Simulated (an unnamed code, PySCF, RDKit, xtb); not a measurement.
# CH3BClLi: a search for the lowest isomer, part 2 of 2

Task: start from the formula CH3BClLi, draw up candidate structures, narrow them down in stages, and characterise the one that lies lowest at 400 K.

xtb, the unnamed code and PySCF; isolated molecules. The steps go on from the part before.

### 11 The ranking

Energies in kcal/mol from c549; G adds the thermal terms to the CCSD(T)/def2-TZVPP energy.

```csv
label,SMILES,spin,PBE-D3(BJ)/def2-SVP,HF/def2-TZVPP,MP2/def2-TZVPP,CCSD(T)/def2-TZVPP,G,share at equilibrium,T1
c549,[H]1[CH]2[BH]3[Cl][Li]132 ‡,singlet,0.0,0.0,0.0,0.0,0.0,100.0 %,0.011
c620a,[H]1[BH]2[CH]3[Cl][Li]123 ‡,singlet,32.6,35.4,34.4,32.8,32.0,< 0.1 %,0.013
```

‡ marks the bonded skeleton alone, with all bonds drawn single: no Lewis structure was assigned that passes a check against the bond lengths.

Lowest found: c549, `[H]1[CH]2[BH]3[Cl][Li]132` ‡, a singlet of point group C1. Bond lengths: C1–B2 1.461 Å, B2–Cl3 1.915 Å, C1–Li4 2.059 Å, B2–Li4 2.238 Å, Cl3–Li4 2.248 Å, B2–H5 1.212 Å, C1–H6 1.102 Å, C1–H7 1.113 Å. Some angles: C1–B2–Cl3 116.3°, C1–B2–Li4 63.6°, Cl3–B2–Li4 65.0°, B2–C1–Li4 76.9°, B2–Cl3–Li4 64.5°, C1–Li4–B2 39.5°, C1–Li4–Cl3 83.7°, B2–Li4–Cl3 50.6°, C1–B2–H5 131.4°, Cl3–B2–H5 111.5°.

```xyz
7

C     0.2453   -0.9012    0.1195
B     0.9881   -0.0218   -0.7798
Cl    0.9588    1.8458   -0.3557
Li   -0.9767    0.7492   -0.0350
H     1.4908   -0.2237   -1.8642
H     0.1341   -1.9766   -0.0940
H     0.0188   -0.6442    1.1788
```

‡ marks the bonded skeleton alone, with all bonds drawn single: no Lewis structure was assigned that passes a check against the bond lengths.

### 12 Density, orbitals and dipole (PBE0/def2-TZVPD)

input.yaml reads:

```yaml
crystal:
  periodic: [false, false, false]
  atoms:
    - symbol: C
      position_ang: [0.245280, -0.901161, 0.119532]
    - symbol: B
      position_ang: [0.988127, -0.021772, -0.779840]
    - symbol: Cl
      position_ang: [0.958808, 1.845774, -0.355656]
    - symbol: Li
      position_ang: [-0.976728, 0.749200, -0.035017]
    - symbol: H
      position_ang: [1.490750, -0.223651, -1.864158]
    - symbol: H
      position_ang: [0.134065, -1.976561, -0.094000]
    - symbol: H
      position_ang: [0.018759, -0.644239, 1.178780]
basis:
  gaussian: {orbitals: def2-TZVPD}
output: {forces: true, orbitals: {seedname: orbitals}}
hamiltonian: {xc: pbe0}
```

The run is started by

```
dft run input.yaml --threads 2 --pin off --max-ram 4350MiB --events-out events.jsonl --progress --plain --runs-dir runs
```

Output, cut to the lines that bear on the results:

```text
Warning: RAYON_NUM_THREADS=2 ignored (pool sized by the plan → 2); use --threads N
Functional definition: PBE0
  name "PBE0"
[...]
965 factors; their error is unknown
[...]
mean field -14485.10816730 eV, -532.3179067894 hartree, gradient 6.8e-5 eV, S^2 0.000000; 0 other end points of the search recorded, 0 dependent functions left out
[...]
reference -14485.10821675 eV, -532.3179086065 hartree; 17, 17 occupied and 147, 147 virtual orbitals, 965 factors
Total energy: -14485.10821675 eV, -532.3179086065 hartree
Atom 0 at     0.245280    -0.901161     0.119532 Å, force     0.225898    -0.004697    -0.000510 eV/Å
Atom 1 at     0.988127    -0.021772    -0.779840 Å, force    -0.114827    -0.254696    -0.021033 eV/Å
Atom 2 at     0.958808     1.845774    -0.355656 Å, force    -0.023670    -0.315278    -0.039507 eV/Å
Atom 3 at    -0.976728     0.749200    -0.035017 Å, force    -0.031023     0.036276     0.004432 eV/Å
Atom 4 at     1.490750    -0.223651    -1.864158 Å, force    -0.201570     0.088140     0.447048 eV/Å
Atom 5 at     0.134065    -1.976561    -0.094000 Å, force     0.051130     0.573479     0.103136 eV/Å
Atom 6 at     0.018759    -0.644239     1.178780 Å, force     0.094063    -0.123224    -0.493565 eV/Å
Dipole moment:    -0.931701     0.260684     0.202019 e Å
```

Wall time 3.6 s (2 threads of Arm Neoverse V1, shared host).

### 13 Frequencies after a tight-binding relaxation (GFN2-xTB)

start.xyz reads:

```xyz
7
c549
C      0.245280    -0.901161     0.119532
B      0.988127    -0.021772    -0.779840
Cl     0.958808     1.845774    -0.355656
Li    -0.976728     0.749200    -0.035017
H      1.490750    -0.223651    -1.864158
H      0.134065    -1.976561    -0.094000
H      0.018759    -0.644239     1.178780
```

The run is started by

```
xtb start.xyz --gfn 2 --ohess tight
```

Output, cut to the lines that bear on the results:

```text
* xtb version 6.7.1
[...]
          :  # basis functions                  25          :
[...]
          :  # electrons                        18          :
[...]
          :  Hamiltonian                  GFN2-xTB          :
[...]
          :  net charge                          0          :
          :  unpaired electrons                  0          :
[...]
   *** convergence criteria satisfied after 14 iterations ***
[...]
   *** GEOMETRY OPTIMIZATION CONVERGED AFTER 8 ITERATIONS ***
[...]
   *** convergence criteria satisfied after 3 iterations ***
[...]
         ::                     SUMMARY                     ::
         :::::::::::::::::::::::::::::::::::::::::::::::::::::
         :: total energy              -9.750407138819 Eh    ::
         :: gradient norm              0.000282124977 Eh/a0 ::
         :: HOMO-LUMO gap              2.837027502346 eV    ::
         ::.................................................::
         :: SCC energy                -9.836179888766 Eh    ::
         :: -> isotropic ES            0.063482930224 Eh    ::
         :: -> anisotropic ES          0.003141428290 Eh    ::
         :: -> anisotropic XC          0.000163364527 Eh    ::
         :: -> dispersion             -0.003232423543 Eh    ::
         :: repulsion energy           0.085772749946 Eh    ::
         :: add. restraining           0.000000000000 Eh    ::
         :: total charge              -0.000000000000 e     ::
         :::::::::::::::::::::::::::::::::::::::::::::::::::::
[...]
         9        2.0000           -0.3319458              -9.0327 (HOMO)
        10                         -0.2276872              -6.1957 (LUMO)
[...]
     #   Z          covCN         q      C6AA      α(0)
     1   6          3.524    -0.299    28.345     7.839
     2   5          3.447     0.218    17.995     7.063
     3  17          1.524    -0.357   110.738    16.100
     4   3          2.428     0.532    33.552    17.519
     5   1          0.938    -0.113     6.043     3.843
     6   1          0.926     0.014     2.820     2.626
     7   1          1.123     0.005     2.954     2.684
[...]
          | TOTAL ENERGY               -9.750407138875 Eh   |
          | TOTAL ENTHALPY             -9.705379189774 Eh   |
          | TOTAL FREE ENERGY          -9.738741929566 Eh   |
          | GRADIENT NORM               0.000281656004 Eh/α |
[...]
```

### 14 Electronic excitations (TD-CAM-B3LYP/def2-SVPD)

An in-house driver calls PySCF's response routines at TD-CAM-B3LYP/def2-SVPD; it has no typed input.

Output:

```text
coarse grid: 6736 points
cycle   1  E = -532.2078563834  dE =  1.858e-01  |g| = 3.920e-01  |ddm| = 3.009e+00
cycle   2  E = -532.2153536955  dE = -7.497e-03  |g| = 3.815e-01  |ddm| = 9.525e-01
cycle   3  E = -532.2546761432  dE = -3.932e-02  |g| = 3.970e-02  |ddm| = 4.709e-01
cycle   4  E = -532.2551602283  dE = -4.841e-04  |g| = 1.756e-02  |ddm| = 8.195e-02
cycle   5  E = -532.2552565024  dE = -9.627e-05  |g| = 2.196e-03  |ddm| = 2.982e-02
cycle   6  E = -532.2552591328  dE = -2.630e-06  |g| = 7.665e-04  |ddm| = 5.865e-03
final grid: 61128 points
cycle   7  E = -532.3092164572  dE = -4.173e-05  |g| = 4.820e-03  |ddm| = 4.393e-02
cycle   8  E = -532.3092168907  dE = -4.335e-07  |g| = 4.809e-03  |ddm| = 1.266e-02
cycle   9  E = -532.3092230659  dE = -6.175e-06  |g| = 4.527e-04  |ddm| = 5.782e-03
cycle  10  E = -532.3092231267  dE = -6.079e-08  |g| = 1.680e-04  |ddm| = 8.027e-04
cycle  11  E = -532.3092231369  dE = -1.016e-08  |g| = 5.203e-05  |ddm| = 3.076e-04
cycle  12  E = -532.3092231379  dE = -9.825e-10  |g| = 7.750e-06  |ddm| = 8.614e-05
converged SCF energy = -532.3092231379

Static polarisability (au): isotropic 53.811, principal 45.377 51.644 64.413

Singlet excitations
state   eV       nm        f      main configurations
  1   4.2171    294.0   0.04565   H->L 0.95
  2   5.4357    228.1   0.03812   H->L+1 0.90
  3   5.9306    209.1   0.06635   H->L+3 0.81, H->L+4 0.09
  4   5.9638    207.9   0.11306   H->L+2 0.87
  5   6.3182    196.2   0.05144   H->L+4 0.50, H->L+5 0.15, H->L+3 0.13
  6   6.7012    185.0   0.02974   H-1->L 0.89
  7   6.8424    181.2   0.01353   H->L+6 0.46, H->L+4 0.26, H->L+5 0.18
  8   7.1989    172.2   0.02286   H->L+5 0.46, H->L+6 0.31

Triplet excitations (Tamm-Dancoff, eV): 3.9056 4.2877 5.3689
```

The roots found:

```csv
excited state,energy (eV),strength
1,4.217,0.0457
2,5.436,0.0381
3,5.931,0.0664
4,5.964,0.1131
5,6.318,0.0514
6,6.701,0.0297
7,6.842,0.0135
8,7.199,0.0229
```

### 15 NMR shieldings (GIAO PBE0/pcSseg-1)

An in-house driver calls PySCF's response routines at GIAO PBE0/pcSseg-1; it has no typed input.

Output:

```text
coarse grid: 6736 points
cycle   1  E = -532.1816982076  dE =  1.661e-01  |g| = 4.439e-01  |ddm| = 2.109e+00
cycle   2  E = -532.1494479228  dE =  3.225e-02  |g| = 5.535e-01  |ddm| = 8.539e-01
cycle   3  E = -532.2373932238  dE = -8.795e-02  |g| = 7.143e-02  |ddm| = 4.995e-01
cycle   4  E = -532.2388947258  dE = -1.502e-03  |g| = 2.046e-02  |ddm| = 9.616e-02
cycle   5  E = -532.2389990798  dE = -1.044e-04  |g| = 4.075e-03  |ddm| = 2.080e-02
cycle   6  E = -532.2390032872  dE = -4.207e-06  |g| = 1.766e-03  |ddm| = 5.802e-03
final grid: 61128 points
cycle   7  E = -532.2483102438  dE = -5.629e-05  |g| = 7.937e-03  |ddm| = 2.160e-02
cycle   8  E = -532.2483003753  dE =  9.869e-06  |g| = 9.966e-03  |ddm| = 1.506e-02
cycle   9  E = -532.2483280350  dE = -2.766e-05  |g| = 1.046e-03  |ddm| = 8.599e-03
cycle  10  E = -532.2483282990  dE = -2.640e-07  |g| = 3.679e-04  |ddm| = 1.236e-03
cycle  11  E = -532.2483283392  dE = -4.017e-08  |g| = 6.653e-05  |ddm| = 3.627e-04
cycle  12  E = -532.2483283403  dE = -1.162e-09  |g| = 1.961e-05  |ddm| = 9.078e-05
cycle  13  E = -532.2483283404  dE = -9.823e-11  |g| = 2.660e-06  |ddm| = 2.255e-05
converged SCF energy = -532.2483283404

GIAO shielding tensors (ppm)
atom      isotropic    diamagn.    paramagn.     s11        s22        s33       span
  0 C      110.998     255.836    -144.838     19.205    146.750    167.039    147.834
  1 B       63.741     193.204    -129.463     -2.666     93.904     99.985    102.651
  2 Cl     862.251    1148.714    -286.463    719.175    907.544    960.033    240.857
  3 Li      88.751     101.454     -12.703     82.062     89.115     95.075     13.013
  4 H       25.871      28.092      -2.221     23.684     26.464     27.465      3.780
  5 H       27.811      29.622      -1.811     25.209     25.968     32.257      7.049
  6 H       28.678      31.200      -2.522     24.865     27.822     33.347      8.483
```

Isotropic shieldings (absolute, not shifts):

```csv
atoms,shielding (ppm)
C1,111.0
B2,63.7
Cl3,862.3
Li4,88.8
H5,25.87
H6,27.81
H7,28.68
```

### 16 The cation at the same geometry (PBE0/def2-TZVPD)

input.yaml reads:

```yaml
crystal:
  periodic: [false, false, false]
  atoms:
    - {symbol: C, position_ang: [0.245280, -0.901161, 0.119532]}
    - {symbol: B, position_ang: [0.988127, -0.021772, -0.779840]}
    - {symbol: Cl, position_ang: [0.958808, 1.845774, -0.355656]}
    - {symbol: Li, position_ang: [-0.976728, 0.749200, -0.035017]}
    - {symbol: H, position_ang: [1.490750, -0.223651, -1.864158]}
    - {symbol: H, position_ang: [0.134065, -1.976561, -0.094000]}
    - {symbol: H, position_ang: [0.018759, -0.644239, 1.178780]}
basis:
  gaussian: {orbitals: def2-TZVPD}
total_charge: 1
magnetization: {spin_polarized: true, initial_magnetization: 1}
hamiltonian: {xc: {name: PBE0}}
```

The run is started by

```
dft run input.yaml --threads 2 --pin off --max-ram 4350MiB --events-out events.jsonl --progress --plain --runs-dir runs
```

Output:

```text
Warning: RAYON_NUM_THREADS=2 ignored (pool sized by the plan → 2); use --threads N
[... 2 set-up lines as earlier in the session ...]
  parameter a = 0.25
  parameter kappa = 0.804
  parameter beta = 0.06672455060314922
  exchange = (1 - a)*pbe_x(kappa = kappa, mu = beta*pi^2/3) + a*exact_x
  correlation = pbe_c(beta = beta)
965 factors; their error is unknown
mean field evaluation 1: about -14461.4943 eV, gradient 5.2e1 eV
mean field evaluation 2: about -14442.9865 eV, gradient 7.1e1 eV
mean field evaluation 4: about -14476.3208 eV, gradient 8.8e0 eV
mean field evaluation 8: about -14476.8004 eV, gradient 1.3e-1 eV
mean field evaluation 16: about -14476.8204 eV, gradient 2.6e-3 eV
mean field -14476.82037923 eV, -532.0133361953 hartree, gradient 4.6e-5 eV, S^2 0.754286; 0 other end points of the search recorded, 0 dependent functions left out
reference -14476.82042281 eV, -532.0133377971 hartree; 17, 16 occupied and 147, 148 virtual orbitals, 965 factors
Total energy: -14476.82042281 eV, -532.0133377971 hartree
```

Run time: 5.4 s. Hardware: 2 threads of Arm Neoverse V1, shared host.

Difference from the parent: 8.29 eV.

### 17 The anion at the same geometry (PBE0/def2-TZVPD)

input.yaml: that of step 16 with these lines changed.

```diff
@@ -11,5 +11,11 @@
 basis:
-  gaussian: {orbitals: def2-TZVPD}
-total_charge: 1
-magnetization: {spin_polarized: true, initial_magnetization: 1}
-hamiltonian: {xc: {name: PBE0}}
+  gaussian:
+    orbitals: def2-TZVPD
+total_charge: -1
+magnetization:
+  spin_polarized: true
+  initial_magnetization: 1
+hamiltonian:
+  xc: {name: PBE0}
+scf:
+  lower_state_search: "off"
```

The run is started by

```
dft run input.yaml --threads 2 --pin off --max-ram 4350MiB --events-out events.jsonl --progress --plain --runs-dir runs
```

Output, cut to the lines that bear on the results:

```text
Warning: RAYON_NUM_THREADS=2 ignored (pool sized by the plan → 2); use --threads N
[... 2 set-up lines as earlier in the session ...]
[...]
965 factors; their error is unknown
[...]
mean field -14485.37854087 eV, -532.3278428349 hartree, gradient 2.3e-6 eV, S^2 0.750159; 0 other end points of the search recorded, 0 dependent functions left out
reference -14485.37860442 eV, -532.3278451701 hartree; 18, 17 occupied and 146, 147 virtual orbitals, 965 factors
Total energy: -14485.37860442 eV, -532.3278451701 hartree
Checks for a lower state left out: stability, starts, cluster_reference, orbital_swaps, neighbouring_geometries, increment
```

Wall time 4.2 s (2 threads of Arm Neoverse V1, shared host).

Parent less the species with the added electron: 0.27 eV.

### 18 The triplet at the same geometry (PBE0/def2-TZVPD)

input.yaml: that of step 17 with these lines changed.

```diff
@@ -13,9 +13,6 @@
     orbitals: def2-TZVPD
-total_charge: -1
 magnetization:
   spin_polarized: true
-  initial_magnetization: 1
+  initial_magnetization: 2
 hamiltonian:
   xc: {name: PBE0}
-scf:
-  lower_state_search: "off"
```

The run is started by

```
dft run input.yaml --threads 2 --pin off --max-ram 4350MiB --events-out events.jsonl --progress --plain --runs-dir runs
```

Output, cut to the lines that bear on the results:

```text
Warning: RAYON_NUM_THREADS=2 ignored (pool sized by the plan → 2); use --threads N
[... 7 set-up lines as earlier in the session ...]
965 factors; their error is unknown
mean field evaluation 1: about -14464.2421 eV, gradient 5.1e1 eV
mean field evaluation 2: about -14382.3738 eV, gradient 1.0e2 eV
mean field evaluation 4: about -14480.6678 eV, gradient 1.1e1 eV
mean field evaluation 8: about -14481.4124 eV, gradient 1.2e-1 eV
mean field evaluation 16: about -14481.4342 eV, gradient 1.5e-3 eV
mean field evaluation 32: about -14481.0767 eV, gradient 1.8e-1 eV
mean field -14481.43415591 eV, -532.1828893610 hartree, gradient 8.7e-6 eV, S^2 2.006395; 3 other end points of the search recorded, 0 dependent functions left out
reference -14481.43420953 eV, -532.1828913318 hartree; 18, 16 occupied and 146, 148 virtual orbitals, 965 factors
Total energy: -14481.43420953 eV, -532.1828913318 hartree
```

Run time: 11 s. Hardware: 2 threads of Arm Neoverse V1, shared host.

It lies 3.67 eV above the singlet.

### 19 Stability of the closed-shell solution (PBE0/def2-SVP)

run.py reads:

```python
from pyscf import gto, dft

mol = gto.M(
    atom=[
    ('C', (0.245280, -0.901161, 0.119532)),
    ('B', (0.988127, -0.021772, -0.779840)),
    ('Cl', (0.958808, 1.845774, -0.355656)),
    ('Li', (-0.976728, 0.749200, -0.035017)),
    ('H', (1.490750, -0.223651, -1.864158)),
    ('H', (0.134065, -1.976561, -0.094000)),
    ('H', (0.018759, -0.644239, 1.178780)),
],
    verbose=3,
    max_memory=3100,
    basis='def2-svp',
    charge=0,
)

mf = dft.RKS(mol)
mf.xc = 'pbe0'
mf = mf.density_fit(auxbasis='def2-universal-jkfit')
mf.grids.level = 3
mf.max_cycle = 100
mf.kernel()
if not mf.converged:
    mf = mf.newton().run(mf.mo_coeff, mf.mo_occ)

e_final = mf.e_tot
print('Final energy', e_final)
mo_i, mo_e, stable_i, stable_e = mf.stability(internal=True, external=True, return_status=True)
print('stable: internal', stable_i, 'external', stable_e)
```

The run is started by

```
OMP_NUM_THREADS=2 python run.py
```

Output:

```text
converged SCF energy = -532.085618245127
Final energy -532.0856182451273
<class 'pyscf.df.df_jk.DFRKS'> wavefunction is stable in the internal stability analysis
<class 'pyscf.df.df_jk.DFRKS'> wavefunction is stable in the real -> complex stability analysis
<class 'pyscf.df.df_jk.DFRKS'> wavefunction is stable in the RHF/RKS -> UHF/UKS stability analysis
stable: internal True external True
```

### 20 Summary of results

The summary covers parts 1 to 2.

```
                                                      quantity                                                                    value
                                        lowest structure found                                 [H]1[CH]2[BH]3[Cl][Li]132 ‡, singlet, C1
                                                 next finalist          [H]1[BH]2[CH]3[Cl][Li]123 ‡, singlet, 32.0 kcal/mol higher in G
                     share at equilibrium, among the finalists                                                                  100.0 %
                                                        funnel  37 starts, 19 minima at GFN2-xTB, 9 screening runs, 3 relaxed, 2 ranked
harmonic wavenumbers, lowest and highest (PBE-D3(BJ)/def2-SVP)                                                        230 and 3134 cm⁻¹
                           rotational constants, same geometry                                              0.5611, 0.1634, 0.1375 cm⁻¹
                               dipole moment (PBE0/def2-TZVPD)                                                                   4.75 D
                                 HOMO energy (PBE0/def2-TZVPD)                                                                 -6.22 eV
                                 LUMO energy (PBE0/def2-TZVPD)                                                                 -1.06 eV
                               HOMO–LUMO gap (PBE0/def2-TZVPD)                                                                  5.16 eV
                    lowest excitation (TD-CAM-B3LYP/def2-SVPD)                                                      4.22 eV (f = 0.046)
                  strongest of the states computed, same level                                                      5.96 eV (f = 0.113)
           lowest triplet excitation, same level, Tamm-Dancoff                                                                  3.91 eV
                                    vertical ionisation energy                                                                  8.29 eV
                                    vertical electron affinity                                                                  0.27 eV
                                 vertical triplet less singlet                                                                 +3.67 eV
```

The lowest structure found is `[H]1[CH]2[BH]3[Cl][Li]132` ‡. Among the finalists first place is clear (32.0 kcal/mol); structures outside the list aren't covered. PBE-D3(BJ)/def2-SVP, HF/def2-TZVPP and MP2/def2-TZVPP already put its bonding pattern lowest among the structures in one piece. Lowest found is not proven lowest: the search is finite, and each finalist counts with one conformer. Patterns outside the rules of the enumeration were met only by chance. Bonds to the alkali or alkaline-earth atom are largely ionic, and its place along soft bends is ill-defined.

‡ marks the bonded skeleton alone, with all bonds drawn single: no Lewis structure was assigned that passes a check against the bond lengths.
